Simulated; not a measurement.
Input of a run:

The input input.yaml:

```yaml
crystal:
  lattice:
    - [4.31036, 0.0, 0.0]
    - [0.0, 4.31036, 0.0]
    - [0.0, 0.0, 4.31036]
  atoms:
    - { symbol: Tl, position: [0.5, 0.5, 0.5] }
    - { symbol: Bi, position: [0.0, 0.0, 0.0] }
    - { symbol: O, position: [0.5, 0.0, 0.0] }
    - { symbol: O, position: [0.0, 0.5, 0.0] }
    - { symbol: O, position: [0.0, 0.0, 0.5] }
hamiltonian:
  xc: pbe
  pseudopotentials: { kind: paw }
kpoints:
  mp_grid: { grid: [5, 5, 5] }
scf:
  occupations: { method: fermi_dirac, width: 0.05 }
output:
  forces: true
  stress: true
  eigenvalues: true
relax:
  f_tol: 0.01
  max_steps: 40
  cell: { stress_tol: 0.05 }
```

Potentials or basis: built-in PAW.

Run with:

```console
$ dft run input.yaml --threads 2 --pin off --max-ram 5632MiB --backend cpu --events-out ev --progress --plain --runs-dir out
```

Q: Estimate the band gap on the k mesh.

A: None (metal or under the smearing width).

Q: Predict the space group after relaxing (to 0.05 Å).

A: Pm-3m (No. 221).

The path:
```
step  energy change (eV)  largest force (eV/Å)  volume (Å³)
   1              0.0000                0.0000        80.08
   2             -0.0004                0.0000        79.97
   3             -0.0003                0.0000        79.97
```

Caveat: the plane-wave basis is chosen anew once the cell has moved, so the energies of steps on either side of that aren't comparable; spin-orbit coupling is left out, which moves the levels of the heavy elements.

Run time: the PBE cell relaxation behind this (5 atoms in its input) needed 2.3 s (wall time) on 2 threads of Arm Neoverse V2, with a peak memory of 0.35 GiB. The host was shared, so the time is rough. The program was a development build.
